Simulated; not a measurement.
# C2H4NSn: the cost of one run

Program: the Python package of the program. Level of theory: B3LYP/def2-SVP. These are calculated values, not measurements.

## Step 1: Starting point

Bond lengths: C1–Sn2 2.088 Å, Sn2–C3 2.074 Å, C3–N4 1.236 Å, C1–H5 1.113 Å, C1–H6 1.171 Å, C1–H7 1.099 Å, Sn2–H8 1.707 Å. Angles: C1–Sn2–C3 107.7°, C1–Sn2–H8 110.5°, C3–Sn2–H8 108.8°, Sn2–C1–H5 113.4°, Sn2–C1–H6 110.8°, Sn2–C1–H7 112.5°, H5–C1–H6 105.4°, H5–C1–H7 107.4°, H6–C1–H7 106.9°, Sn2–C3–N4 175.8°.

The script holds or builds the structure itself.

## Step 2: The code

Contents of c2h4nsn.py:

```python
from collections import Counter
from dataclasses import dataclass

import dft as az


@dataclass(frozen=True)
class RunConfig:
    basis_set: str = 'def2-SVP'
    functional: str = 'B3LYP'


opts = RunConfig()


def single_point(molecule, charge=0, unpaired=0):
    calc = (
        molecule.calculation()
        .basis(gaussian=opts.basis_set)
        .functional(opts.functional)
        .scf(lower_state_search='standard')
    )
    if charge:
        calc = calc.charge(charge)
    if unpaired:
        calc = calc.spin('collinear', total=unpaired)
    return calc.run(threads=1).report['free_energy_ev']

mol = (
    az.Crystal.molecule()
    .atom('C', [-0.7059, 0.9967, -0.3887])
    .atom('Sn', [0.0874, -0.328, 1.0168])
    .atom('C', [1.7143, -1.2721, 0.144])
    .atom('N', [2.7364, -1.7872, -0.3214])
    .atom('H', [0.0065, 1.7943, -0.6964])
    .atom('H', [-1.6346, 1.5605, 0.0489])
    .atom('H', [-1.0431, 0.487, -1.3027])
    .atom('H', [-1.0689, -1.5083, 1.4437])
)

unpaired = {'C': 2, 'Sn': 2, 'N': 3, 'H': 1}
counts = Counter(site.symbol for site in mol.cartesian_sites)
atom_energy = {s: single_point(az.Crystal.molecule().atom(s, (0, 0, 0)), 0, unpaired[s]) for s in counts}
whole = single_point(mol, 0, 1)
for s, e in atom_energy.items():
    print(f'{s:2s} x{counts[s]}  {e:14.5f} eV')
print(f'C2H4NSn: {whole:.5f} eV')
split = sum(counts[s] * e for s, e in atom_energy.items()) - whole
print(f'atomisation energy (no zero-point term): {split:.3f} eV, {split / sum(counts.values()):.3f} eV an atom')
```

## Step 3: Launch

Run with:

```sh
$ python c2h4nsn.py
```

**Question.** How long does this script take on 1 thread of Intel Xeon Platinum 8488C (Sapphire Rapids), shared host, and how much memory does it need?

About 4.8 s, with a peak of 0.3 GiB.
